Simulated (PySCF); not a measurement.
**RbCd: the SCF solver's settings**

The same problem is solved with other solver options, one edit a run.

Method: each script names its method and basis; program: PySCF 2.14.0.

1 further run of the same task is left out (for a known fault of the program).

## 1. Starting geometry

RbCd: 2 atoms, charge 0, spin multiplicity 2.

Bond lengths: Rb1–Cd2 3.633 Å.

## 2. Base script

Input file input.py:

```python
from pyscf import gto, scf

mol = gto.M(
    atom='Rb 0 0 0; Cd 0 0 3.633',
    basis='sto-3g',
    charge=0,
    spin=1,
    verbose=4,
)
mf = scf.UHF(mol)
mf.kernel()
mf.dip_moment()
print('orbital energies (hartree):', [e[max(0, n-3):n+3].round(4) for e, n in zip(mf.mo_energy, mol.nelec)])
```

Run with:

```
$ OMP_NUM_THREADS=1 python input.py
```

Its log is not repeated here.

In short: E(SCF) = -8319.151821 Eh, 12 cycles, ⟨S²⟩ = 0.798, μ = 1.75 D.

No relativity is included for the heavy element. The bond length is a typed value, not an optimised one.

## 3. Damping 0.95

Edit 1 changes damping: none → 0.95.

input.py: that of step 2 with these lines changed.

```diff
@@ -10,2 +10,4 @@
 mf = scf.UHF(mol)
+mf.damp = 0.95
+mf.diis_start_cycle = 8
 mf.kernel()
```

Run with:

```
$ OMP_NUM_THREADS=1 python input.py
```

Output:

```text
PySCF version 2.14.0

[INPUT] verbose = 4
[INPUT] num. atoms = 2
[INPUT] num. electrons = 85
[INPUT] charge = 0
[INPUT] spin (= nelec alpha-beta = 2S) = 1
[INPUT] symmetry False subgroup None
[INPUT] Mole.unit = angstrom
[INPUT] Symbol           X                Y                Z      unit          X                Y                Z       unit  Magmom
[INPUT]  1 Rb     0.000000000000   0.000000000000   0.000000000000 AA    0.000000000000   0.000000000000   0.000000000000 Bohr   0.0
[INPUT]  2 Cd     0.000000000000   0.000000000000   3.633000000000 AA    0.000000000000   0.000000000000   6.865375010545 Bohr   0.0

nuclear repulsion = 258.689437543055
number of shells = 21
number of NR pGTOs = 147
number of NR cGTOs = 49
basis = sto-3g
ecp = {}

******** <class 'pyscf.scf.uhf.UHF'> ********
method = UHF
initial guess = minao
damping factor = 0.95
level_shift factor = 0
DIIS = <class 'pyscf.scf.diis.CDIIS'>
diis_start_cycle = 8
diis_space = 8
diis_damp = 0
SCF conv_tol = 1e-09
SCF conv_tol_grad = None
SCF max_cycles = 50
direct_scf = True
direct_scf_tol = 1e-13
number electrons alpha = 43  beta = 42
Set gradient conv threshold to 3.16228e-05
init E= -8301.44424854618
[... the frontier-level lines of each cycle are left out ...]

cycle= 1 E= -8319.10525043833  delta_E= -17.7  |g|= 0.248  |ddm|=  1.5
cycle= 2 E= -8319.10908358515  delta_E= -0.00383  |g|= 0.237  |ddm|= 0.0375
cycle= 3 E= -8319.1125736574  delta_E= -0.00349  |g|= 0.226  |ddm|= 0.0347
cycle= 4 E= -8319.11575533893  delta_E= -0.00318  |g|= 0.216  |ddm|= 0.0323
cycle= 5 E= -8319.11865871465  delta_E= -0.0029  |g|= 0.207  |ddm|= 0.0302
cycle= 6 E= -8319.12131019115  delta_E= -0.00265  |g|= 0.197  |ddm|= 0.0283
cycle= 7 E= -8319.12373316142  delta_E= -0.00242  |g|= 0.188  |ddm|= 0.0266
cycle= 8 E= -8319.14810581865  delta_E= -0.0244  |g|= 0.0269  |ddm|= 0.378
cycle= 9 E= -8319.15059084638  delta_E= -0.00249  |g|= 0.0145  |ddm|= 0.177
cycle= 10 E= -8319.15146785527  delta_E= -0.000877  |g|= 0.00696  |ddm|= 0.113
cycle= 11 E= -8319.15173026093  delta_E= -0.000262  |g|= 0.00287  |ddm|= 0.0794
cycle= 12 E= -8319.15177718689  delta_E= -4.69e-05  |g|= 0.00188  |ddm|= 0.0205
cycle= 13 E= -8319.15181172625  delta_E= -3.45e-05  |g|= 0.000906  |ddm|= 0.0244
cycle= 14 E= -8319.15182102269  delta_E= -9.3e-06  |g|= 0.000161  |ddm|= 0.0195
cycle= 15 E= -8319.15182115965  delta_E= -1.37e-07  |g|= 5.78e-05  |ddm|= 0.00194
cycle= 16 E= -8319.15182117497  delta_E= -1.53e-08  |g|= 2.23e-05  |ddm|= 0.000561
cycle= 17 E= -8319.15182117713  delta_E= -2.16e-09  |g|= 7.08e-06  |ddm|= 0.000141
cycle= 18 E= -8319.15182117742  delta_E= -2.93e-10  |g|= 1.74e-06  |ddm|= 8.19e-05
Extra cycle  E= -8319.15182117743  delta_E= -1.82e-12  |g|= 1.11e-06  |ddm|= 5.64e-06
converged SCF energy = -8319.15182117743  <S^2> = 0.79830244  2S+1 = 2.0477328
Dipole moment(X, Y, Z, Debye):  0.00000,  0.00000, -1.74946
orbital energies (hartree): [array([-0.2476, -0.117 ,  0.0415,  0.3537,  0.3746,  0.3746]), array([-0.2471, -0.2454, -0.0968,  0.3003,  0.3806,  0.3806])]
```

Wall time 0.85 s (1 thread of Arm Neoverse V2, shared host).

Result: E(SCF) = -8319.151821 Eh (no change), 18 cycles, ⟨S²⟩ = 0.798, μ = 1.75 D.

The script also starts DIIS later, which adds to the count of cycles.

## 4. Second-order solver on

Edit 2 changes second-order solver: off → on.

input.py: that of step 2 with these lines changed.

```diff
@@ -10,2 +10,3 @@
 mf = scf.UHF(mol)
+mf = mf.newton()
 mf.kernel()
```

Run with:

```
$ OMP_NUM_THREADS=1 python input.py
```

Output:

```text
[... 20 set-up lines left out, the same as in an earlier log ...]
******** <class 'pyscf.soscf.newton_ah.SecondOrderUHF'> ********
method = SecondOrderUHF
[... 1 set-up line left out, the same as in an earlier log ...]
damping factor = 0
[... 2 set-up lines left out, the same as in an earlier log ...]
diis_start_cycle = 1
[... 8 set-up lines left out, the same as in an earlier log ...]
******** <class 'pyscf.scf.uhf.UHF'> Newton solver flags ********
SCF tol = 1e-09
conv_tol_grad = None
max. SCF cycles = 50
[... 2 set-up lines left out, the same as in an earlier log ...]
max_cycle_inner = 12
max_stepsize = 0.05
ah_start_tol = 1e+09
ah_level_shift = 0
ah_conv_tol = 1e-12
ah_lindep = 1e-14
ah_start_cycle = 1
ah_max_cycle = 40
ah_grad_trust_region = 2.5
kf_interval = 4
kf_trust_region = 5
canonicalization = True
Set conv_tol_grad to 3.16228e-05
[... the frontier-level lines of each cycle are left out ...]
[... 1 set-up line left out, the same as in an earlier log ...]
[... 1 set-up line left out, the same as in an earlier log ...]
Initial guess E= -8319.10525043833  |g|= 0.247902
macro= 0  E= -8319.1518211308  delta_E= -0.0465707  |g|= 0.000372908  5 KF 20 JK
macro= 1  E= -8319.1518211774  delta_E= -4.66043e-08  |g|= 1.55782e-05  2 KF 7 JK
macro= 2  E= -8319.1518211774  delta_E= 1.81899e-12  |g|= 6.56065e-06  1 KF 2 JK
Canonicalize SCF orbitals
macro X = 3  E=-8319.1518211774  |g|= 6.56065e-06  total 9 KF 33 JK
converged SCF energy = -8319.1518211774  <S^2> = 0.79830868  2S+1 = 2.0477389
Dipole moment(X, Y, Z, Debye): -0.00000,  0.00000, -1.74933
orbital energies (hartree): [array([-0.2476, -0.117 ,  0.0415,  0.3537,  0.3746,  0.3746]), array([-0.2471, -0.2454, -0.0968,  0.3003,  0.3806,  0.3806])]
```

Run time: 0.96 s. Hardware: 1 thread of Arm Neoverse V2, shared host.

This run: E(SCF) = -8319.151821 Eh (no change), 3 macro-iterations, ⟨S²⟩ = 0.798, μ = 1.75 D.

## 5. DIIS space 2

Edit 3 changes DIIS space: default → 2.

input.py: that of step 2 with these lines changed.

```diff
@@ -10,2 +10,3 @@
 mf = scf.UHF(mol)
+mf.diis_space = 2
 mf.kernel()
```

Run with:

```
$ OMP_NUM_THREADS=1 python input.py
```

Output:

```text
[... 27 set-up lines left out, the same as in an earlier log ...]
diis_space = 2
[... 8 set-up lines left out, the same as in an earlier log ...]
init E= -8301.44424854618
[... the frontier-level lines of each cycle are left out ...]

cycle= 1 E= -8319.10525043833  delta_E= -17.7  |g|= 0.248  |ddm|=  1.5
cycle= 2 E= -8319.14621918877  delta_E= -0.041  |g|= 0.0334  |ddm|= 0.485
cycle= 3 E= -8319.15007356435  delta_E= -0.00385  |g|= 0.0177  |ddm|= 0.225
cycle= 4 E= -8319.15136021055  delta_E= -0.00129  |g|= 0.00835  |ddm|= 0.138
cycle= 5 E= -8319.1517311978  delta_E= -0.000371  |g|= 0.00306  |ddm|= 0.0951
cycle= 6 E= -8319.15177594723  delta_E= -4.47e-05  |g|= 0.00195  |ddm|= 0.0241
cycle= 7 E= -8319.15179797086  delta_E= -2.2e-05  |g|= 0.00138  |ddm|= 0.0132
cycle= 8 E= -8319.15181649768  delta_E= -1.85e-05  |g|= 0.00068  |ddm|= 0.0189
cycle= 9 E= -8319.15182056019  delta_E= -4.06e-06  |g|= 0.000304  |ddm|= 0.0109
cycle= 10 E= -8319.15182105289  delta_E= -4.93e-07  |g|= 0.000147  |ddm|= 0.00509
cycle= 11 E= -8319.15182109917  delta_E= -4.63e-08  |g|= 9.92e-05  |ddm|= 0.00132
cycle= 12 E= -8319.15182112282  delta_E= -2.37e-08  |g|= 7.19e-05  |ddm|= 0.000717
cycle= 13 E= -8319.15182114211  delta_E= -1.93e-08  |g|= 5.51e-05  |ddm|= 0.000328
cycle= 14 E= -8319.15182116334  delta_E= -2.12e-08  |g|= 3.49e-05  |ddm|= 0.000477
cycle= 15 E= -8319.15182117298  delta_E= -9.64e-09  |g|= 2.14e-05  |ddm|= 0.000393
cycle= 16 E= -8319.1518211766  delta_E= -3.62e-09  |g|= 1.16e-05  |ddm|= 0.000329
cycle= 17 E= -8319.15182117717  delta_E= -5.68e-10  |g|= 7.14e-06  |ddm|= 0.000135
Extra cycle  E= -8319.15182117731  delta_E= -1.42e-10  |g|= 4.92e-06  |ddm|= 2.12e-05
converged SCF energy = -8319.15182117731  <S^2> = 0.79829918  2S+1 = 2.0477296
Dipole moment(X, Y, Z, Debye): -0.00000, -0.00000, -1.74951
orbital energies (hartree): [array([-0.2476, -0.117 ,  0.0415,  0.3537,  0.3746,  0.3746]), array([-0.2471, -0.2454, -0.0968,  0.3003,  0.3806,  0.3806])]
```

Wall time 0.85 s (1 thread of Arm Neoverse V2, shared host).

Result: E(SCF) = -8319.151821 Eh (no change), 17 cycles, ⟨S²⟩ = 0.798, μ = 1.75 D.

## 6. All runs together

```
                   run  E(SCF) (hartree)  from base (eV)   cycles  gap, α spin (eV)  SCF dipole (D)
                  base      -8319.151821               0       12              8.50            1.75
          damping 0.95      -8319.151821          0.0000       18              8.50            1.75
second-order solver on      -8319.151821          0.0000  3 macro              8.50            1.75
          DIIS space 2      -8319.151821          0.0000       17              8.50            1.75
```

Wall time on 1 thread of Arm Neoverse V2, shared host, start-up included: base 0.85 s; damping 0.95 0.85 s; second-order solver on 0.96 s; DIIS space 2 0.85 s.

Distance from each run's final energy (log10 hartree) by cycle:

```
                   run  cycle 1  cycle 2  cycle 3  cycle 5  cycle 8  cycle 12
                  base     -1.3     -2.3     -2.8     -4.1     -6.7     < -11
          damping 0.95     -1.3     -1.4     -1.4     -1.5     -2.4      -4.4
second-order solver on     -7.3    < -11    < -11     done     done      done
          DIIS space 2     -1.3     -2.3     -2.8     -4.0     -5.3      -7.3
```

No change of the SCF energy comes from damping 0.95 or second-order solver on or DIIS space 2. The base needs 12 cycles and the run with damping 0.95 needs 18.
